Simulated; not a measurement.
# B2Se: one candidate structure

Aim: relax B2Se from this start, MoSi2 (C11b) type (I4/mmm, No. 139), and see where it ends.

Program: an electronic-structure code. Level of theory: DFT PBE, scalar-relativistic, plane waves, PAW. These are calculated values, not measurements.

## Step 1: Starting point

The structure is tetragonal, space group I4/mmm (No. 139). The conventional cell has a = 3.132 Å, b = 3.132 Å, c = 7.683 Å, α = 90.00°, β = 90.00°, γ = 90.00°. B (site symmetry 4mm) has 5 B at 2.54 to 2.57 Å and 5 Se at 2.55 to 2.57 Å as nearest neighbours. Around Se (site symmetry 4/mmm) lie 10 B at 2.55 to 2.57 Å.

Structure file:

```cif
data_structure
_symmetry_space_group_name_H-M 'P 1'
_symmetry_Int_Tables_number 1
_cell_length_a 4.4344
_cell_length_b 4.4344
_cell_length_c 4.4344
_cell_angle_alpha 138.639
_cell_angle_beta 138.639
_cell_angle_gamma 59.926
_cell_volume 37.69
loop_
_atom_site_label
_atom_site_type_symbol
_atom_site_fract_x
_atom_site_fract_y
_atom_site_fract_z
_atom_site_occupancy
B1 B 0.66500 0.66500 0.00000 1
B2 B 0.33500 0.33500 0.00000 1
Se1 Se 0.00000 0.00000 0.00000 1
```

## Step 2: Probe: one point at the start

input.yaml reads:

```yaml
crystal:
  lattice:
    - [-1.5660579042, 1.5660579042, 3.8417357962]
    - [1.5660579042, -1.5660579042, 3.8417357962]
    - [1.5660579042, 1.5660579042, -3.8417357962]
  atoms:
    - { symbol: B, position: [0.665, 0.665, 0.0] }
    - { symbol: B, position: [0.335, 0.335, 0.0] }
    - { symbol: Se, position: [0.0, 0.0, 0.0] }
basis:
  ecutwfc: 420
kpoints:
  mp_grid: { grid: [8, 8, 8] }
hamiltonian:
  xc: pbe
scf:
  occupations: { method: gaussian, width: 0.1 }
  lower_state_search: "off"
output:
  forces: true
  stress: true
  eigenvalues: true
```

The run is started by

```bash
> dft run input.yaml --threads 1 --pin off --max-ram 2560MiB --backend cpu --events-out ev --progress --plain --runs-dir out
```

The log of the run (excerpt; [...] marks lines left out):

```text
Warning: RAYON_NUM_THREADS=1 ignored (pool sized by the plan → 1); use --threads N
[...]
Pseudopotentials: kind: paw
Pseudopotential: B, paw, valence charge 3, recommended cutoff 420 eV (normal), B.paw
Pseudopotential: Se, paw, valence charge 16, recommended cutoff 420 eV (normal), Se.paw
Functional definition: PBE
[...]
Crystal: 3 atoms, lattice volume = 37.688 Å³
Basis set: ecut = 420 eV, 761 PW (Γ), FFT grids on a1+a3, a2+a3, a3, exchange–correlation on 48×48×60 points (8 copies of the dense FFT grid, shifted against one another)
Bands: 15, of which v1, the nominal top of the filled ones, is band 11 counted from 1 (10 counted from 0)
Symmetry: 16 space group operations
[...]
SCF converged after 6 iterations
Free energy (F): -5774.735282 eV
[...]
E sigma→0 (E₀):  -5774.732617 eV
Entropy (-TS):   -0.005331 eV (-1.777 meV/atom)
Fermi energy:    10.387497 eV
[...]
--- Forces (eV/Å), atoms counted from 1 ---
  atom   1  B      0.00000000     0.00000000     0.49807049
  atom   2  B      0.00000000     0.00000000    -0.49807049
  atom   3  Se    -0.00000000     0.00000000     0.00000000
[...]
--- Stress (GPa, compression-positive) ---
       -6.157038      -0.000000       0.000000
       -0.000000      -6.157038       0.000000
        0.000000       0.000000     -13.636826
  P = ⅓ Tr σ = -8.6503 GPa (-86.503 kbar)
--- Band table (eV; the first three rows and the last of 59) ---
  k-point 0: bands = ["-38.8511", "-38.8298", "-38.8298", "-38.7910", "-38.7794", "-6.2152", "4.3104", "4.4889", "8.5955", "8.5955", "9.0758", "10.9861", "10.9861", "11.1024", "16.5292"]
[...]
```

Run time: 1.6 s. Hardware: 1 thread of Arm Neoverse V2, shared host; peak memory 0.31 GiB.

From the probe: pressure -8.7 GPa, largest force 0.50 eV/Å, gap on this mesh none (metal). With stress or forces this large, a rough relaxation on a coarse mesh goes ahead of the careful one.

## Step 3: Rough relaxation on the coarse mesh

Changes to input.yaml since step 2:

```diff
@@ -22 +22,6 @@
   eigenvalues: true
+relax:
+  adjacent_minimum: "off"
+  f_tol: 0.04
+  max_steps: 70
+  cell: { stress_tol: 0.4 }
```

The run is started by

```bash
> dft run input.yaml --threads 1 --pin off --max-ram 2560MiB --backend cpu --events-out ev --progress --plain --runs-dir out
```

The log of the run:

```text
Warning: RAYON_NUM_THREADS=1 ignored (pool sized by the plan → 1); use --threads N
basis.fft_grid_basis auto: the FFT boxes are laid along the combinations [[1, 0, 1], [0, 1, 1], [0, 0, 1]] of the cell's own vectors, 3.132, 3.132 and 4.434 Å long. The dense box has 24×24×30 points. Along the cell's own vectors, as sized, it would have 30×30×30, 1.56 times as many. Of the 16 symmetry operations that the crystal satisfies within crystal.symmetry.tolerance (time reversal apart; of a slab, those that keep its plane) the dense box along the cell's own vectors carries 16, and the one as laid loses 12 of those. basis.fft_grid_basis: typed keeps the cell's own vectors: state it where this run's energies or levels are differenced outside the engine with another run's, or held beside a run that keeps those vectors.
Engine: dft, aarch64-unknown-linux-gnu
Pseudopotentials: kind: paw
Pseudopotential: B, paw, valence charge 3, recommended cutoff 420 eV (normal), B.paw
Pseudopotential: Se, paw, valence charge 16, recommended cutoff 420 eV (normal), Se.paw
Functional definition: PBE
  parameter kappa = 0.804
  parameter beta = 0.06672455060314922
  exchange = pbe_x(kappa = kappa, mu = beta*pi^2/3)
  correlation = pbe_c(beta = beta)
Crystal: 3 atoms, lattice volume = 37.688 Å³
Basis set: ecut = 420 eV, 761 PW (Γ), FFT grids on a1+a3, a2+a3, a3, exchange–correlation on 48×48×60 points (8 copies of the dense FFT grid, shifted against one another)
Bands: 15, of which v1, the nominal top of the filled ones, is band 11 counted from 1 (10 counted from 0)
Symmetry: 16 space group operations
Space group: I4/mmm (ITA 139), of the structure as read, at distance tolerance 3.4e-5 Å
k-points: 59 of 512
Non-local potential: B, projectors of the file, l = 0: 2, l = 1: 2, l = 2: 1
Non-local potential: Se, projectors of the file, l = 0: 2, l = 1: 2, l = 2: 3, l = 3: 1
PAW form: soft (Blöchl's): semilocal exchange-correlation on the pseudo side does not see the compensation charge
PAW one-centre angular grid: B, 110 points (default); XC on 64 Gauss nodes
PAW one-centre angular grid: Se, 590 points (default); XC on 64 Gauss nodes
Initial density: superposition of atomic densities (neutral atoms: chi_scale 0, normalization atom), corrected by the library's trained network
Initial wavefunctions: pseudopotential atomic-orbital guess
Functional: x = pbe(κ = 0.804, μ = 0.2195149727645171), c = pbe(β = 0.06672455060314922)
SCF iter   1: F=—  HF=-5774.735867 eV  |F-HF|=—  |Δ(HF+E_count)|=         —  Δρ=3.46e-3  dr2=4.17e-3  ethr=1.77e-3  ⟨swp⟩=5.0  Hψ=4191  notcnv=0
preconditioner: auto → Kerker (q_TF=auto, 2.494 Å⁻¹)  [metal: Δε(μ)=0.033 eV  Ē_g=8.984 eV  σ=0.100 eV  W_gap=0.18  n_scr=10 (ndim 8)  ℏωp=21.0 eV  f_vac=0.000  D(μ)=1.04/eV (n_scr^D=10)]
SCF iter   2: F=—  HF=-5774.735533 eV  |F-HF|=—  |Δ(HF+E_count)|=   3.34e-4  Δρ=2.12e-3  dr2=1.65e-3  ethr=1.89e-5  ⟨swp⟩=1.3  Hψ=1390  notcnv=0
SCF iter   3: F=—  HF=-5774.735333 eV  |F-HF|=—  |Δ(HF+E_count)|=   2.00e-4  Δρ=3.47e-4  dr2=5.90e-5  ethr=7.48e-6  ⟨swp⟩=2.9  Hψ=1567  notcnv=0
SCF iter   4: F=—  HF=-5774.735271 eV  |F-HF|=—  |Δ(HF+E_count)|=   6.24e-5  Δρ=1.95e-4  dr2=8.20e-6  ethr=2.68e-7  ⟨swp⟩=2.0  Hψ=1501  notcnv=0
SCF iter   5: F=—  HF=-5774.735283 eV  |F-HF|=—  |Δ(HF+E_count)|=   1.21e-5  Δρ=4.22e-5  dr2=7.97e-7  ethr=3.73e-8  ⟨swp⟩=2.0  Hψ=1499  notcnv=0
SCF iter   6: F=-5774.735282 eV  HF=-5774.735282 eV  |F-HF|=2.16e-9  |Δ(HF+E_count)|=   6.50e-7  Δρ=8.54e-6  dr2=1.85e-8  ethr=4.55e-10  ⟨swp⟩=5.6  Hψ=4164  notcnv=0
SCF 1 converged in 6 iterations: F = -5774.735282 eV  dr2 = 1.85e-8
relax step   1: F+E_penalty+E_count = -5774.73528235 eV  Δ(F+E_penalty+E_count) = +0.000e0 eV  max|allowed force component| = 4.981e-1 eV/Å  Δτ_max = 0.0000 Å  P = -8.650 GPa  Ω = 37.688 Å³  (6 SCF iters, dr2 threshold 1.00e-7 eV, accepted)
Crystal: 3 atoms, lattice volume = 34.211 Å³
Basis set: ecut = 420 eV, 641 PW (Γ), FFT grids on a1+a3, a2+a3, a3, exchange–correlation on 48×48×60 points (8 copies of the dense FFT grid, shifted against one another)
Initial density: handed on by an earlier stage of this run
Initial wavefunctions: those handed on with the density
iter 1 solved again at ethr=2.97e-4 eV; its pass at ethr=3.10e-3 eV (dr2=6.54e-2 eV) is discarded
SCF iter   1: F=—  HF=-5774.996418 eV  |F-HF|=—  |Δ(HF+E_count)|=         —  Δρ=9.52e-3  dr2=6.56e-2  ethr=2.97e-4  ⟨swp⟩=1.0  Hψ=5795  notcnv=0
preconditioner: auto → Kerker (q_TF=auto, 2.535 Å⁻¹)  [metal: Δε(μ)=0.088 eV  Ē_g=9.557 eV  σ=0.100 eV  W_gap=0.44  n_scr=10 (ndim 8)  ℏωp=22.0 eV  f_vac=0.000  D(μ)=0.78/eV (n_scr^D=2)]
SCF iter   2: F=—  HF=-5774.982730 eV  |F-HF|=—  |Δ(HF+E_count)|=   1.37e-2  Δρ=4.10e-3  dr2=1.33e-2  ethr=2.97e-4  ⟨swp⟩=1.6  Hψ=961  notcnv=0
SCF iter   3: F=—  HF=-5774.979156 eV  |F-HF|=—  |Δ(HF+E_count)|=   3.57e-3  Δρ=1.29e-3  dr2=1.11e-3  ethr=6.04e-5  ⟨swp⟩=2.7  Hψ=1556  notcnv=0
SCF iter   4: F=—  HF=-5774.978851 eV  |F-HF|=—  |Δ(HF+E_count)|=   3.05e-4  Δρ=6.41e-4  dr2=1.49e-4  ethr=5.03e-6  ⟨swp⟩=2.9  Hψ=1593  notcnv=0
SCF iter   5: F=—  HF=-5774.978826 eV  |F-HF|=—  |Δ(HF+E_count)|=   2.51e-5  Δρ=1.34e-4  dr2=5.97e-6  ethr=6.78e-7  ⟨swp⟩=2.1  Hψ=1138  notcnv=0
SCF iter   6: F=—  HF=-5774.978826 eV  |F-HF|=—  |Δ(HF+E_count)|=   3.79e-7  Δρ=2.52e-5  dr2=3.99e-7  ethr=2.71e-8  ⟨swp⟩=3.0  Hψ=1569  notcnv=0
SCF iter   7: F=-5774.978825 eV  HF=-5774.978825 eV  |F-HF|=6.69e-9  |Δ(HF+E_count)|=   1.17e-7  Δρ=4.18e-6  dr2=9.27e-9  ethr=1.36e-9  ⟨swp⟩=4.9  Hψ=3728  notcnv=0
SCF 2 converged in 7 iterations: F = -5774.978825 eV  dr2 = 9.27e-9
relax step   2: F+E_penalty+E_count = -5774.97882544 eV  Δ(F+E_penalty+E_count) = -2.435e-1 eV  max|allowed force component| = 7.895e-1 eV/Å  Δτ_max = 0.0723 Å  P = -2.367 GPa  Ω = 34.211 Å³  energy of the carried Pulay correction = +1.814e-3 eV  (7 SCF iters, dr2 threshold 3.00e-7 eV, accepted)
Crystal: 3 atoms, lattice volume = 30.974 Å³
Basis set: ecut = 420 eV, 583 PW (Γ), FFT grids on a1+a3, a2+a3, a3, exchange–correlation on 48×48×60 points (8 copies of the dense FFT grid, shifted against one another)
iter 1 solved again at ethr=1.44e-3 eV; its pass at ethr=3.10e-3 eV (dr2=3.16e-1 eV) is discarded
SCF iter   1: F=—  HF=-5775.342886 eV  |F-HF|=—  |Δ(HF+E_count)|=         —  Δρ=2.18e-2  dr2=3.17e-1  ethr=1.44e-3  ⟨swp⟩=1.0  Hψ=5942  notcnv=0
preconditioner: auto → Kerker (q_TF=auto, 2.577 Å⁻¹)  [metal: Δε(μ)=0.061 eV  Ē_g=10.338 eV  σ=0.100 eV  W_gap=0.33  n_scr=10 (ndim 8)  ℏωp=23.1 eV  f_vac=0.000  D(μ)=1.58/eV (n_scr^D=14)]
SCF iter   2: F=—  HF=-5775.278240 eV  |F-HF|=—  |Δ(HF+E_count)|=   6.46e-2  Δρ=1.05e-2  dr2=7.50e-2  ethr=1.44e-3  ⟨swp⟩=2.0  Hψ=1136  notcnv=0
SCF iter   3: F=—  HF=-5775.256230 eV  |F-HF|=—  |Δ(HF+E_count)|=   2.20e-2  Δρ=2.75e-3  dr2=4.51e-3  ethr=3.41e-4  ⟨swp⟩=2.8  Hψ=1718  notcnv=0
SCF iter   4: F=—  HF=-5775.254610 eV  |F-HF|=—  |Δ(HF+E_count)|=   1.62e-3  Δρ=1.27e-3  dr2=5.13e-4  ethr=2.05e-5  ⟨swp⟩=2.1  Hψ=1532  notcnv=0
SCF iter   5: F=—  HF=-5775.254508 eV  |F-HF|=—  |Δ(HF+E_count)|=   1.02e-4  Δρ=3.98e-4  dr2=3.13e-5  ethr=2.33e-6  ⟨swp⟩=2.3  Hψ=1334  notcnv=0
SCF iter   6: F=—  HF=-5775.254509 eV  |F-HF|=—  |Δ(HF+E_count)|=   1.36e-6  Δρ=4.85e-5  dr2=1.13e-6  ethr=1.42e-7  ⟨swp⟩=2.6  Hψ=1322  notcnv=0
SCF iter   7: F=-5775.254509 eV  HF=-5775.254509 eV  |F-HF|=3.22e-9  |Δ(HF+E_count)|=   1.68e-7  Δρ=8.66e-6  dr2=1.25e-8  ethr=1.36e-9  ⟨swp⟩=5.2  Hψ=4092  notcnv=0
SCF 3 converged in 7 iterations: F = -5775.254509 eV  dr2 = 1.25e-8
relax step   3: F+E_penalty+E_count = -5775.25450920 eV  Δ(F+E_penalty+E_count) = -2.757e-1 eV  max|allowed force component| = 8.990e-1 eV/Å  Δτ_max = 0.1938 Å  P = +10.041 GPa  Ω = 30.974 Å³  energy of the carried Pulay correction = +3.668e-3 eV  (7 SCF iters, dr2 threshold 3.00e-7 eV, accepted)
[... from here on, the SCF cycles and remarks between the steps are left out ...]
relax step   4: F+E_penalty+E_count = -5775.76497249 eV  Δ(F+E_penalty+E_count) = -5.105e-1 eV  max|allowed force component| = 6.959e-1 eV/Å  Δτ_max = 0.1952 Å  P = +16.494 GPa  Ω = 30.330 Å³  energy of the carried Pulay correction = +4.057e-3 eV  (7 SCF iters, dr2 threshold 3.00e-7 eV, accepted)
relax step   5: F+E_penalty+E_count = -5776.42830237 eV  Δ(F+E_penalty+E_count) = -6.633e-1 eV  max|allowed force component| = 4.617e-2 eV/Å  Δτ_max = 0.1924 Å  P = +25.130 GPa  Ω = 29.868 Å³  energy of the carried Pulay correction = +4.342e-3 eV  (7 SCF iters, dr2 threshold 3.00e-7 eV, accepted)
relax step   6: F+E_penalty+E_count = -5777.02030179 eV  Δ(F+E_penalty+E_count) = -5.920e-1 eV  max|allowed force component| = 6.551e-1 eV/Å  Δτ_max = 0.0235 Å  P = +14.840 GPa  Ω = 31.000 Å³  energy of the carried Pulay correction = +3.652e-3 eV  (6 SCF iters, dr2 threshold 3.00e-7 eV, accepted)
relax step   7: F+E_penalty+E_count = -5777.50581128 eV  Δ(F+E_penalty+E_count) = -4.855e-1 eV  max|allowed force component| = 8.929e-3 eV/Å  Δτ_max = 0.0778 Å  P = +10.843 GPa  Ω = 31.751 Å³  energy of the carried Pulay correction = +3.207e-3 eV  (6 SCF iters, dr2 threshold 3.00e-7 eV, accepted)
relax step   8: F+E_penalty+E_count = -5777.78649294 eV  Δ(F+E_penalty+E_count) = -2.807e-1 eV  max|allowed force component| = 4.621e-2 eV/Å  Δτ_max = 0.0216 Å  P = +4.927 GPa  Ω = 32.658 Å³  energy of the carried Pulay correction = +2.681e-3 eV  (7 SCF iters, dr2 threshold 3.00e-7 eV, accepted)
relax step   9: F+E_penalty+E_count = -5777.91931887 eV  Δ(F+E_penalty+E_count) = -1.328e-1 eV  max|allowed force component| = 5.487e-2 eV/Å  Δτ_max = 0.0217 Å  P = +1.929 GPa  Ω = 33.213 Å³  energy of the carried Pulay correction = +2.367e-3 eV  (6 SCF iters, dr2 threshold 3.00e-7 eV, accepted)
relax step  10: F+E_penalty+E_count = -5777.93432132 eV  Δ(F+E_penalty+E_count) = -1.500e-2 eV  max|allowed force component| = 5.280e-1 eV/Å  Δτ_max = 0.0319 Å  P = +0.097 GPa  Ω = 33.749 Å³  energy of the carried Pulay correction = +2.068e-3 eV  (6 SCF iters, dr2 threshold 3.00e-7 eV, accepted)
relax step  11: F+E_penalty+E_count = -5777.96265115 eV  Δ(F+E_penalty+E_count) = -2.833e-2 eV  max|allowed force component| = 1.120e-1 eV/Å  Δτ_max = 0.0321 Å  P = -0.097 GPa  Ω = 33.770 Å³  energy of the carried Pulay correction = +2.056e-3 eV  (6 SCF iters, dr2 threshold 3.00e-7 eV, accepted)
relax step  12: F+E_penalty+E_count = -5777.96401207 eV  Δ(F+E_penalty+E_count) = -1.361e-3 eV  max|allowed force component| = 1.048e-2 eV/Å  Δτ_max = 0.0091 Å  P = +0.007 GPa  Ω = 33.719 Å³  energy of the carried Pulay correction = +2.084e-3 eV  (5 SCF iters, dr2 threshold 3.00e-7 eV, accepted)
relax step  13: F+E_penalty+E_count = -5777.98483177 eV  Δ(F+E_penalty+E_count) = -2.082e-2 eV  max|allowed force component| = 1.413e-2 eV/Å  Δτ_max = 0.0000 Å  P = +0.539 GPa  Ω = 33.719 Å³  stress off target by 2.07e0 GPa  SCF on the basis re-selected at this cell (its energy is not comparable with the rows above)  (5 SCF iters)
relax step  14: F+E_penalty+E_count = -5777.98664143 eV  Δ(F+E_penalty+E_count) = -1.810e-3 eV  max|allowed force component| = 2.469e-2 eV/Å  Δτ_max = 0.0030 Å  P = +0.320 GPa  Ω = 33.839 Å³  energy of the carried Pulay correction = -1.159e-4 eV  (5 SCF iters, dr2 threshold 3.00e-7 eV, accepted)
relax step  15: F+E_penalty+E_count = -5777.98672661 eV  Δ(F+E_penalty+E_count) = -8.518e-5 eV  max|allowed force component| = 3.030e-3 eV/Å  Δτ_max = 0.0023 Å  P = -0.266 GPa  Ω = 33.986 Å³  energy of the carried Pulay correction = -2.207e-4 eV  (5 SCF iters, dr2 threshold 3.00e-7 eV, accepted)
iter 1 solved again at ethr=3.18e-8 eV; its pass at ethr=3.10e-3 eV (dr2=7.00e-6 eV) is discarded
SCF iter   1: F=—  HF=-5777.986802 eV  |F-HF|=—  |Δ(HF+E_count)|=         —  Δρ=3.30e-4  dr2=8.33e-7  ethr=3.18e-8  ⟨swp⟩=2.9  Hψ=6580  notcnv=0
preconditioner: auto → Kerker (q_TF=auto, 2.538 Å⁻¹)  [metal: Δε(μ)=0.052 eV  Ē_g=10.802 eV  σ=0.100 eV  W_gap=0.29  n_scr=10 (ndim 8)  ℏωp=22.1 eV  f_vac=0.000  D(μ)=1.28/eV (n_scr^D=10)]
SCF iter   2: F=—  HF=-5777.986908 eV  |F-HF|=—  |Δ(HF+E_count)|=   1.06e-4  Δρ=1.67e-4  dr2=2.26e-7  ethr=3.79e-9  ⟨swp⟩=1.0  Hψ=887  notcnv=0
SCF iter   3: F=—  HF=-5777.986955 eV  |F-HF|=—  |Δ(HF+E_count)|=   4.72e-5  Δρ=3.39e-6  dr2=4.11e-9  ethr=1.03e-9  ⟨swp⟩=1.4  Hψ=961  notcnv=0
SCF iter   4: F=-5777.986955 eV  HF=-5777.986955 eV  |F-HF|=1.66e-10  |Δ(HF+E_count)|=   2.43e-9  Δρ=1.49e-6  dr2=1.34e-9  ethr=8.73e-12  ⟨swp⟩=4.1  Hψ=3078  notcnv=0
SCF 16 converged in 4 iterations: F = -5777.986955 eV  dr2 = 1.34e-9
relax step  16: F+E_penalty+E_count = -5777.98695540 eV  Δ(F+E_penalty+E_count) = -2.288e-4 eV  max|allowed force component| = 2.975e-3 eV/Å  Δτ_max = 0.0000 Å  P = -0.258 GPa  Ω = 33.986 Å³  stress off target by 3.32e-1 GPa  SCF on the basis re-selected at this cell (its energy is not comparable with the rows above)  (4 SCF iters)
basis re-selected at this cell: Δ(F+E_penalty+E_count) = -2.288e-4 eV, ΔP = +0.008 GPa vs the last step (what re-selecting the basis moved, of the pressure what is left beyond the Pulay correction that the steps carried, after the strain that the cell walked since its last selection, with what the two solves' SCF thresholds leave and, on support functions, any second-order correction that the steps lacked; it is no measure of the basis error at this ecutwfc). This SCF's stress stands 3.32e-1 GPa from its target on what of the cell is left free (relax.cell.stress_tol is 4.00e-1 GPa) and its largest allowed force component is 2.98e-3 eV/Å (relax.f_tol is 4.00e-2 eV/Å): within both
SCF converged after 4 iterations
Free energy (F): -5777.986955 eV
Harris-Foulkes:  -5777.986955 eV  (|F-HF|=1.66e-10)
Internal energy: -5777.980568 eV  (E = F + TS)
E sigma→0 (E₀):  -5777.983762 eV
Entropy (-TS):   -0.006387 eV (-2.129 meV/atom)
Fermi energy:    11.678964 eV
--- Per-component energies (eV) ---
  E_band       = -319.226647
  E_kinetic    = 207.819075
  E_local      = -2455.720946  (includes V_loc(G=0)·N_el)
  E_nonlocal   = -568.935553
  E_hartree    = 1229.085362
  E_xc         = -166.594107
  E_vxc        = -172.208139  (∫ρ·V_xc dr)
  E_paw        = -2069.358547  (= ΣΔE_a)
  E_vpaw       = 211.649322  (= ΣTr[D̂ρ^β])
  E_aug_tail   = -0.000569  (compensation charges beyond the density's cutoff)
  E_ewald      = -1954.275284
  E_smearing   = -0.006387  (= −TS)
  E_closure    = 0.000000  (closes the sum)
  Σ components = -5777.986955   (vs F -5777.986955, Δ=0.00e0)
--- Forces (eV/Å), atoms counted from 1 ---
  atom   1  B      0.00000000     0.00000000    -0.00297532
  atom   2  B     -0.00000000     0.00000000     0.00297532
  atom   3  Se     0.00000000     0.00000000     0.00000000
  max |Σ_I F_I| component: 4.34e-19 eV/Å
--- Stress (GPa, compression-positive) ---
       -0.331636      -0.000000      -0.000000
       -0.000000      -0.331636       0.000000
       -0.000000       0.000000      -0.109934
  P = ⅓ Tr σ = -0.2577 GPa (-2.577 kbar)
--- Band table (eV; the first three rows and the last of 59) ---
  k-point 0: bands = ["-37.6554", "-37.6053", "-37.5948", "-37.5817", "-37.5817", "-5.9044", "0.2282", "2.6711", "11.8715", "11.8715", "13.8297", "13.8297", "15.8979", "16.6570", "19.9145"]
  k-point 1: bands = ["-37.6448", "-37.6090", "-37.5908", "-37.5836", "-37.5835", "-5.3511", "0.7128", "3.1985", "10.3310", "11.0531", "11.4754", "11.5503", "16.6958", "17.3909", "21.4697"]
  k-point 2: bands = ["-37.6189", "-37.6184", "-37.5881", "-37.5879", "-37.5815", "-3.7596", "2.1129", "4.6303", "7.9340", "8.5274", "8.7886", "9.8991", "16.5786", "17.5460", "18.1342"]
  k-point 58: bands = ["-37.6554", "-37.6053", "-37.5948", "-37.5817", "-37.5817", "-5.5762", "-1.7764", "7.9397", "8.8233", "11.4194", "11.4194", "14.7564", "14.7564", "18.4248", "19.2754"]
--- Relaxed structure (14 steps of the walk, 14 accepted, 2 SCFs on fresh bases) ---
  F+E_penalty+E_count = -5777.98695540 eV   max|allowed force component| = 2.975e-3 eV/Å   (the final SCF, on the basis selected at the relaxed cell)
  cell:  # Å, volume = 33.9856 Å³
    - [-1.3285242292563768, 1.3285242292563768, 4.813894642958733]
    - [1.3285242292563768, -1.3285242292563768, 4.813894642958733]
    - [1.3285242292563768, 1.3285242292563768, -4.813894642958733]
  atoms:
    - { symbol: B, position: [0.7702027781758796, 0.7702027781758796, 6.066248494476777e-35] }
    - { symbol: B, position: [0.22979722182412066, 0.22979722182412066, 1.360415411472925e-34] }
    - { symbol: Se, position: [-5.079901414366575e-19, -5.079901414366575e-19, 5.716624495079471e-35] }
```

Wall time 31 s (1 thread of Arm Neoverse V2, shared host); peak memory 0.33 GiB.

Step by step:

| step | E - E(step 1) (eV/cell) | largest force component (eV/Å) | pressure (GPa) | volume (Å³) |
| --- | --- | --- | --- | --- |
| 1 | 0.0000 | 0.4981 | -8.65 | 37.69 |
| 2 | -0.2435 | 0.7895 | -2.37 | 34.21 |
| 3 | -0.5192 | 0.8990 | 10.04 | 30.97 |
| 4 | -1.0297 | 0.6959 | 16.49 | 30.33 |
| 5 | -1.6930 | 0.0462 | 25.13 | 29.87 |
| 6 | -2.2850 | 0.6551 | 14.84 | 31.00 |
| 7 | -2.7705 | 0.0089 | 10.84 | 31.75 |
| 8 | -3.0512 | 0.0462 | 4.93 | 32.66 |
| 9 | -3.1840 | 0.0549 | 1.93 | 33.21 |
| 10 | -3.1990 | 0.5280 | 0.10 | 33.75 |
| 11 | -3.2274 | 0.1120 | -0.10 | 33.77 |
| 12 | -3.2287 | 0.0105 | 0.01 | 33.72 |
| 13 | -3.2496 | 0.0141 | 0.54 | 33.72 |
| 14 | -3.2514 | 0.0247 | 0.32 | 33.84 |
| 15 | -3.2514 | 0.0030 | -0.27 | 33.99 |
| 16 | -3.2517 | 0.0030 | -0.26 | 33.99 |

Step 1 is the start. Steps 13, 16 each repeat the geometry before them on a plane-wave basis chosen anew, so the energy can jump there without any move.

Lengths and angles in the start's conventional setting:

|  | before | after | change |
| --- | --- | --- | --- |
| a (Å) | 3.132 | 2.657 | -15.2 % |
| b (Å) | 3.132 | 2.657 | -15.2 % |
| c (Å) | 7.683 | 9.628 | +25.3 % |
| volume (Å³/atom) | 12.56 | 11.33 | -9.8 % |
| shortest distance (Å) | 2.536 | 1.919 | -24.3 % |
| space group (0.01 Å) | I4/mmm | I4/mmm | same |

The run keeps the 16 symmetry operations of the start, so it could not have lowered the symmetry.

(Part 1 of 3 ends here.)
